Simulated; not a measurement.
# CsAl2: one candidate structure

Aim: relax CsAl2 from this start, cubic Laves (C15) type (Fd-3m, No. 227), and see where it ends.

Computed with an electronic-structure code (DFT PBE, scalar-relativistic, plane waves, PAW, unless a step's input says otherwise).

## (1) The structure to begin with

The structure is cubic, space group Fd-3m (No. 227). The conventional cell has a = 8.479 Å, b = 8.479 Å, c = 8.479 Å, α = 90.00°, β = 90.00°, γ = 90.00°. Around Cs (site symmetry -43m) lie 12 Al at 3.52 Å and 4 Cs at 3.67 Å. Around Al (site symmetry -3m) lie 6 Al at 3.00 Å.

Structure file:

```xyz
6
Lattice="0.0000 4.2393 4.2393 4.2393 0.0000 4.2393 4.2393 4.2393 0.0000" Properties=species:S:1:pos:R:3 pbc="T T T"
Cs    0.0000    0.0000    0.0000
Cs    2.1196    2.1196    2.1196
Al    5.2991    5.2991    5.2991
Al    5.2991    3.1795    3.1795
Al    3.1795    3.1795    5.2991
Al    3.1795    5.2991    3.1795
```

This is candidate A: cubic Laves (C15) type (Fd-3m, No. 227).

## (2) Probe: one point at the start (candidate A)

The input, input.yaml:

```yaml
crystal:
  lattice:
    - [0.0, 4.2392753417, 4.2392753417]
    - [4.2392753417, 0.0, 4.2392753417]
    - [4.2392753417, 4.2392753417, 0.0]
  atoms:
    - { symbol: Cs, position: [0.0, 0.0, 0.0] }
    - { symbol: Cs, position: [0.25, 0.25, 0.25] }
    - { symbol: Al, position: [0.625, 0.625, 0.625] }
    - { symbol: Al, position: [0.125, 0.625, 0.625] }
    - { symbol: Al, position: [0.625, 0.625, 0.125] }
    - { symbol: Al, position: [0.625, 0.125, 0.625] }
basis:
  ecutwfc: 420
kpoints:
  mp_grid: { grid: [4, 4, 4] }
hamiltonian:
  xc: pbe
scf:
  occupations: { method: gaussian, width: 0.1 }
  lower_state_search: "off"
output:
  forces: true
  stress: true
  eigenvalues: true
```

On the command line:

```sh
$ dft run input.yaml --threads 1 --pin off --max-ram 2560MiB --backend cpu --events-out ev --progress --plain --runs-dir out
```

Standard output, cut to the lines that bear on the results:

```text
[...]
SCF converged after 6 iterations
Free energy (F): -13488.687956 eV
[...]
E sigma→0 (E₀):  -13488.662891 eV
Entropy (-TS):   -0.050130 eV (-8.355 meV/atom)
Fermi energy:    7.422917 eV
[...]
--- Forces (eV/Å), atoms counted from 1 ---
  atom   1  Cs    -0.00000000     0.00000000    -0.00000000
  atom   2  Cs     0.00000000     0.00000000     0.00000000
  atom   3  Al     0.00000000    -0.00000000    -0.00000000
  atom   4  Al    -0.00000000     0.00000000    -0.00000000
  atom   5  Al    -0.00000000    -0.00000000    -0.00000000
  atom   6  Al     0.00000000     0.00000000    -0.00000000
[...]
--- Stress (GPa, compression-positive) ---
        4.941963      -0.000000      -0.000000
       -0.000000       4.941963       0.000000
        0.000000      -0.000000       4.941963
  P = ⅓ Tr σ = 4.9420 GPa (49.420 kbar)
--- Band table (eV; the first three rows and the last of 8) ---
  k-point 0: bands = ["-14.5646", "-14.0716", "-1.8992", "-1.8992", "-1.8992", "-1.1651", "-1.1651", "-1.1651", "-0.0750", "4.4659", "4.9766", "4.9766", "4.9766", "6.4462", "6.4462", "6.8759", "6.8759", "6.8759", "10.8234", "13.2512", "13.2512"]
[...]
```

It took 2.2 s on 1 thread of Arm Neoverse V1, shared host; peak memory 0.38 GiB.

From the probe: pressure 4.9 GPa, largest force 0.00 eV/Å, gap on this mesh none (metal). With stress or forces this large, a rough relaxation on a coarse mesh goes ahead of the careful one.

## (3) Coarse relaxation (candidate A)

input.yaml, as its differences from that of step 2:

```diff
@@ -25 +25,6 @@
   eigenvalues: true
+relax:
+  adjacent_minimum: "off"
+  f_tol: 0.04
+  max_steps: 70
+  cell: { stress_tol: 0.4 }
```

On the command line:

```sh
$ dft run input.yaml --threads 1 --pin off --max-ram 2560MiB --backend cpu --events-out ev --progress --plain --runs-dir out
```

Standard output:

```text
Warning: RAYON_NUM_THREADS=1 ignored (pool sized by the plan → 1); use --threads N
Engine: dft, aarch64-unknown-linux-gnu
Pseudopotentials: kind: paw
Pseudopotential: Cs, paw, valence charge 9, recommended cutoff 420 eV (normal), Cs.paw
Pseudopotential: Al, paw, valence charge 3, recommended cutoff 420 eV (normal), Al.paw
Functional definition: PBE
  parameter kappa = 0.804
  parameter beta = 0.06672455060314922
  exchange = pbe_x(kappa = kappa, mu = beta*pi^2/3)
  correlation = pbe_c(beta = beta)
Crystal: 6 atoms, lattice volume = 152.372 Å³
Basis set: ecut = 420 eV, 2975 PW (Γ), exchange–correlation on 90×90×90 points (8 copies of the dense FFT grid, shifted against one another)
Bands: 21, of which v1, the nominal top of the filled ones, is band 15 counted from 1 (14 counted from 0)
Symmetry: 48 space group operations
Space group: Fd-3m (ITA 227), of the structure as read, at distance tolerance 5.3e-5 Å
k-points: 8 of 64
Non-local potential: Cs, projectors of the file, l = 0: 3, l = 1: 2, l = 2: 2, l = 3: 2
Non-local potential: Al, projectors of the file, l = 0: 2, l = 1: 2, l = 2: 1
PAW form: soft (Blöchl's): semilocal exchange-correlation on the pseudo side does not see the compensation charge
PAW one-centre angular grid: Cs, 194 points (default); XC on 64 Gauss nodes
PAW one-centre angular grid: Al, 110 points (default); XC on 64 Gauss nodes
Initial density: superposition of atomic densities (neutral atoms: chi_scale 0, normalization atom), corrected by the library's trained network
Initial wavefunctions: pseudopotential atomic-orbital guess
Functional: x = pbe(κ = 0.804, μ = 0.2195149727645171), c = pbe(β = 0.06672455060314922)
SCF iter   1: F=—  HF=-13488.694625 eV  |F-HF|=—  |Δ(HF+E_count)|=         —  Δρ=1.96e-3  dr2=2.01e-2  ethr=1.77e-3  ⟨swp⟩=10.8  Hψ=1129  notcnv=0
preconditioner: auto → Kerker (q_TF=auto, 2.081 Å⁻¹)  [metal: Δε(μ)=0.049 eV  Ē_g=7.767 eV  σ=0.100 eV  W_gap=0.26  n_scr=14 (ndim 8)  ℏωp=15.3 eV  f_vac=0.000  D(μ)=9.62/eV (n_scr^D=112)]
SCF iter   2: F=—  HF=-13488.691255 eV  |F-HF|=—  |Δ(HF+E_count)|=   3.37e-3  Δρ=1.27e-3  dr2=9.24e-3  ethr=6.70e-5  ⟨swp⟩=1.0  Hψ=232  notcnv=0
SCF iter   3: F=—  HF=-13488.687936 eV  |F-HF|=—  |Δ(HF+E_count)|=   3.32e-3  Δρ=3.18e-4  dr2=1.53e-4  ethr=3.08e-5  ⟨swp⟩=2.5  Hψ=274  notcnv=0
SCF iter   4: F=—  HF=-13488.687940 eV  |F-HF|=—  |Δ(HF+E_count)|=   3.83e-6  Δρ=5.17e-5  dr2=5.40e-6  ethr=5.09e-7  ⟨swp⟩=2.6  Hψ=288  notcnv=0
SCF iter   5: F=—  HF=-13488.687956 eV  |F-HF|=—  |Δ(HF+E_count)|=   1.60e-5  Δρ=1.16e-5  dr2=2.41e-7  ethr=1.80e-8  ⟨swp⟩=2.0  Hψ=274  notcnv=0
SCF iter   6: F=-13488.687956 eV  HF=-13488.687956 eV  |F-HF|=1.94e-9  |Δ(HF+E_count)|=   1.61e-7  Δρ=1.65e-6  dr2=5.04e-9  ethr=3.33e-10  ⟨swp⟩=9.2  Hψ=922  notcnv=0
SCF 1 converged in 6 iterations: F = -13488.687956 eV  dr2 = 5.04e-9
relax step   1: F+E_penalty+E_count = -13488.68795612 eV  Δ(F+E_penalty+E_count) = +0.000e0 eV  max|allowed force component| = 8.674e-19 eV/Å  Δτ_max = 0.0000 Å  P = +4.942 GPa  Ω = 152.372 Å³  (6 SCF iters, dr2 threshold 1.00e-7 eV, accepted)
Crystal: 6 atoms, lattice volume = 171.141 Å³
Basis set: ecut = 420 eV, 3383 PW (Γ), exchange–correlation on 90×90×90 points (8 copies of the dense FFT grid, shifted against one another)
Initial density: handed on by an earlier stage of this run
Initial wavefunctions: those handed on with the density
iter 1 solved again at ethr=3.97e-5 eV; its pass at ethr=3.10e-3 eV (dr2=1.19e-2 eV) is discarded
SCF iter   1: F=—  HF=-13489.000969 eV  |F-HF|=—  |Δ(HF+E_count)|=         —  Δρ=2.21e-3  dr2=1.34e-2  ethr=3.97e-5  ⟨swp⟩=2.6  Hψ=1178  notcnv=0
preconditioner: auto → Kerker (q_TF=auto, 2.041 Å⁻¹)  [metal: Δε(μ)=0.062 eV  Ē_g=7.616 eV  σ=0.100 eV  W_gap=0.32  n_scr=26 (ndim 8)  ℏωp=14.5 eV  f_vac=0.000  D(μ)=10.80/eV (n_scr^D=112)]
SCF iter   2: F=—  HF=-13488.996737 eV  |F-HF|=—  |Δ(HF+E_count)|=   4.23e-3  Δρ=1.35e-3  dr2=5.21e-3  ethr=3.97e-5  ⟨swp⟩=1.0  Hψ=168  notcnv=0
SCF iter   3: F=—  HF=-13488.994407 eV  |F-HF|=—  |Δ(HF+E_count)|=   2.33e-3  Δρ=2.28e-4  dr2=1.18e-4  ethr=1.74e-5  ⟨swp⟩=2.8  Hψ=307  notcnv=0
SCF iter   4: F=—  HF=-13488.994417 eV  |F-HF|=—  |Δ(HF+E_count)|=   9.62e-6  Δρ=4.61e-5  dr2=3.60e-6  ethr=3.93e-7  ⟨swp⟩=2.8  Hψ=305  notcnv=0
SCF iter   5: F=-13488.994417 eV  HF=-13488.994417 eV  |F-HF|=8.17e-9  |Δ(HF+E_count)|=   7.20e-7  Δρ=7.04e-6  dr2=1.38e-7  ethr=2.00e-9  ⟨swp⟩=7.0  Hψ=905  notcnv=0
SCF 2 converged in 5 iterations: F = -13488.994417 eV  dr2 = 1.38e-7
relax step   2: F+E_penalty+E_count = -13488.99441737 eV  Δ(F+E_penalty+E_count) = -3.065e-1 eV  max|allowed force component| = 6.168e-18 eV/Å  Δτ_max = 0.0000 Å  P = +0.738 GPa  Ω = 171.141 Å³  energy of the carried Pulay correction = -2.383e-3 eV  (5 SCF iters, dr2 threshold 6.00e-7 eV, accepted)
Crystal: 6 atoms, lattice volume = 174.921 Å³
Basis set: ecut = 420 eV, 3479 PW (Γ), exchange–correlation on 90×90×90 points (8 copies of the dense FFT grid, shifted against one another)
iter 1 solved again at ethr=1.04e-6 eV; its pass at ethr=3.10e-3 eV (dr2=3.12e-4 eV) is discarded
SCF iter   1: F=—  HF=-13489.004449 eV  |F-HF|=—  |Δ(HF+E_count)|=         —  Δρ=3.63e-4  dr2=3.34e-4  ethr=1.04e-6  ⟨swp⟩=2.8  Hψ=1132  notcnv=0
preconditioner: auto → Kerker (q_TF=auto, 2.034 Å⁻¹)  [metal: Δε(μ)=0.014 eV  Ē_g=7.538 eV  σ=0.100 eV  W_gap=0.08  n_scr=26 (ndim 8)  ℏωp=14.3 eV  f_vac=0.000  D(μ)=10.48/eV (n_scr^D=112)]
SCF iter   2: F=—  HF=-13489.004349 eV  |F-HF|=—  |Δ(HF+E_count)|=   1.01e-4  Δρ=2.26e-4  dr2=1.36e-4  ethr=1.04e-6  ⟨swp⟩=1.0  Hψ=168  notcnv=0
SCF iter   3: F=—  HF=-13489.004292 eV  |F-HF|=—  |Δ(HF+E_count)|=   5.64e-5  Δρ=3.75e-5  dr2=2.34e-6  ethr=4.52e-7  ⟨swp⟩=2.8  Hψ=317  notcnv=0
SCF iter   4: F=-13489.004292 eV  HF=-13489.004292 eV  |F-HF|=7.99e-9  |Δ(HF+E_count)|=   5.55e-8  Δρ=4.87e-6  dr2=6.51e-8  ethr=2.00e-9  ⟨swp⟩=6.0  Hψ=829  notcnv=0
SCF 3 converged in 4 iterations: F = -13489.004292 eV  dr2 = 6.51e-8
relax step   3: F+E_penalty+E_count = -13489.00429239 eV  Δ(F+E_penalty+E_count) = -9.875e-3 eV  max|allowed force component| = 1.291e-17 eV/Å  Δτ_max = 0.0000 Å  P = +0.149 GPa  Ω = 174.921 Å³  energy of the carried Pulay correction = -2.830e-3 eV  (4 SCF iters, dr2 threshold 6.00e-7 eV, accepted)
Initial wavefunctions: pseudopotential atomic-orbital guess (no wavefunctions were taken with the density)
iter 1 solved again at ethr=4.84e-7 eV; its pass at ethr=3.10e-3 eV (dr2=1.45e-4 eV) is discarded
SCF iter   1: F=—  HF=-13489.009467 eV  |F-HF|=—  |Δ(HF+E_count)|=         —  Δρ=7.09e-5  dr2=9.55e-7  ethr=4.84e-7  ⟨swp⟩=3.0  Hψ=1549  notcnv=0
preconditioner: auto → Kerker (q_TF=auto, 2.034 Å⁻¹)  [metal: Δε(μ)=0.015 eV  Ē_g=7.533 eV  σ=0.100 eV  W_gap=0.08  n_scr=26 (ndim 8)  ℏωp=14.3 eV  f_vac=0.000  D(μ)=10.46/eV (n_scr^D=112)]
SCF iter   2: F=—  HF=-13489.009512 eV  |F-HF|=—  |Δ(HF+E_count)|=   4.43e-5  Δρ=3.77e-5  dr2=2.72e-7  ethr=3.18e-9  ⟨swp⟩=2.2  Hψ=273  notcnv=0
SCF iter   3: F=-13489.009519 eV  HF=-13489.009519 eV  |F-HF|=2.67e-9  |Δ(HF+E_count)|=   7.09e-6  Δρ=1.36e-6  dr2=2.52e-9  ethr=1.28e-11  ⟨swp⟩=7.1  Hψ=976  notcnv=0
SCF 4 converged in 3 iterations: F = -13489.009519 eV  dr2 = 2.52e-9
relax step   4: F+E_penalty+E_count = -13489.00951869 eV  Δ(F+E_penalty+E_count) = -5.226e-3 eV  max|allowed force component| = 1.320e-17 eV/Å  Δτ_max = 0.0000 Å  P = +0.187 GPa  Ω = 174.921 Å³  stress off target by 1.87e-1 GPa  SCF on the basis re-selected at this cell (its energy is not comparable with the rows above)  (3 SCF iters)
basis re-selected at this cell: Δ(F+E_penalty+E_count) = -5.226e-3 eV, ΔP = +0.039 GPa vs the last step (what re-selecting the basis moved, of the pressure what is left beyond the Pulay correction that the steps carried, after the strain that the cell walked since its last selection, with what the two solves' SCF thresholds leave and, on support functions, any second-order correction that the steps lacked; it is no measure of the basis error at this ecutwfc). This SCF's stress stands 1.87e-1 GPa from its target on what of the cell is left free (relax.cell.stress_tol is 4.00e-1 GPa) and its largest allowed force component is 1.32e-17 eV/Å (relax.f_tol is 4.00e-2 eV/Å): within both
SCF converged after 3 iterations
Free energy (F): -13489.009519 eV
Harris-Foulkes:  -13489.009519 eV  (|F-HF|=2.67e-9)
Internal energy: -13488.957194 eV  (E = F + TS)
E sigma→0 (E₀):  -13488.983356 eV
Entropy (-TS):   -0.052325 eV (-8.721 meV/atom)
Fermi energy:    6.155730 eV
--- Per-component energies (eV) ---
  E_band       = -47.612966
  E_kinetic    = 367.045665
  E_local      = -439.972513  (includes V_loc(G=0)·N_el)
  E_nonlocal   = 103.617294
  E_hartree    = 169.753894
  E_xc         = -502.522296
  E_vxc        = -362.291065  (∫ρ·V_xc dr)
  E_paw        = -12002.118319  (= ΣΔE_a)
  E_vpaw       = -55.519358  (= ΣTr[D̂ρ^β])
  E_aug_tail   = -0.000010  (compensation charges beyond the density's cutoff)
  E_ewald      = -1184.760908
  E_smearing   = -0.052325  (= −TS)
  E_closure    = 0.000000  (closes the sum)
  Σ components = -13489.009519   (vs F -13489.009519, Δ=0.00e0)
--- Forces (eV/Å), atoms counted from 1 ---
  atom   1  Cs     0.00000000     0.00000000     0.00000000
  atom   2  Cs    -0.00000000    -0.00000000    -0.00000000
  atom   3  Al     0.00000000     0.00000000     0.00000000
  atom   4  Al    -0.00000000     0.00000000     0.00000000
  atom   5  Al     0.00000000    -0.00000000    -0.00000000
  atom   6  Al    -0.00000000     0.00000000    -0.00000000
  max |Σ_I F_I| component: 4.05e-18 eV/Å
--- Stress (GPa, compression-positive) ---
        0.187287      -0.000000      -0.000000
       -0.000000       0.187287      -0.000000
       -0.000000      -0.000000       0.187287
  P = ⅓ Tr σ = 0.1873 GPa (1.873 kbar)
--- Band table (eV; the first three rows and the last of 8) ---
  k-point 0: bands = ["-15.8727", "-15.5645", "-3.0935", "-3.0935", "-3.0935", "-2.5139", "-2.5139", "-2.5139", "-0.9029", "3.5641", "3.6197", "3.6197", "3.6197", "5.4159", "5.4159", "5.5110", "5.5110", "5.5110", "9.2044", "11.3686", "11.3686"]
  k-point 1: bands = ["-15.8406", "-15.5973", "-3.2789", "-3.1740", "-3.1740", "-2.5212", "-2.4276", "-2.4276", "-0.3174", "2.0884", "3.3213", "3.3213", "4.5501", "5.6465", "5.6465", "6.1507", "6.3568", "6.3568", "9.7501", "9.7501", "9.8524"]
  k-point 2: bands = ["-15.7960", "-15.6427", "-3.4824", "-3.2376", "-3.2376", "-2.3985", "-2.3598", "-2.3598", "0.4508", "1.0746", "3.1479", "3.1479", "4.5109", "5.8314", "5.8314", "7.7200", "7.7200", "8.3757", "8.3757", "8.4851", "8.6350"]
  k-point 7: bands = ["-15.7196", "-15.7196", "-3.4835", "-3.4835", "-2.8590", "-2.8590", "-2.2209", "-2.2209", "0.7616", "0.7616", "3.1450", "3.1450", "5.8813", "5.8813", "6.0928", "6.0928", "7.7444", "7.7444", "8.7163", "8.7163", "9.6582"]
--- Relaxed structure (3 steps of the walk, 3 accepted, 1 SCFs on fresh bases) ---
  F+E_penalty+E_count = -13489.00951869 eV   max|allowed force component| = 1.320e-17 eV/Å   (the final SCF, on the basis selected at the relaxed cell)
  cell:  # Å, volume = 174.9205 Å³
    - [-8.279979553455333e-34, 4.438847893929618, 4.438847893929618]
    - [4.438847893929618, 2.0003315988515884e-34, 4.438847893929618]
    - [4.438847893929618, 4.438847893929618, 7.223087932569568e-34]
  atoms:
    - { symbol: Cs, position: [-5.87219128088791e-35, 4.5527999011488607e-35, 9.021181429878402e-35] }
    - { symbol: Cs, position: [0.24999999999999997, 0.24999999999999997, 0.24999999999999997] }
    - { symbol: Al, position: [0.625, 0.625, 0.625] }
    - { symbol: Al, position: [0.1250000000000001, 0.625, 0.625] }
    - { symbol: Al, position: [0.625, 0.625, 0.1250000000000001] }
    - { symbol: Al, position: [0.625, 0.1250000000000001, 0.625] }
```

It took 9.9 s on 1 thread of Arm Neoverse V1, shared host; peak memory 0.4 GiB.

Step by step:

```csv
step,E - E(step 1) (eV/cell),largest force component (eV/Å),pressure (GPa),volume (Å³)
1,0.0000,0.0000,4.94,152.37
2,-0.3065,0.0000,0.74,171.14
3,-0.3163,0.0000,0.15,174.92
4,-0.3216,0.0000,0.19,174.92
```

Step 1 is the start. Step 4 repeats the geometry before it on a plane-wave basis chosen anew for that cell, so its energy need not be comparable with the rows above.

Lengths and angles in the start's conventional setting:

|  | before | after | change |
| --- | --- | --- | --- |
| a (Å) | 8.479 | 8.878 | +4.7 % |
| b (Å) | 8.479 | 8.878 | +4.7 % |
| c (Å) | 8.479 | 8.878 | +4.7 % |
| volume (Å³/atom) | 25.40 | 29.15 | +14.8 % |
| shortest distance (Å) | 2.998 | 3.139 | +4.7 % |
| space group (0.01 Å) | Fd-3m | Fd-3m | same |

Forces and stress were held to the start's 48 operations: a distortion of lower symmetry was not tested.

[end of part 1 of 3]
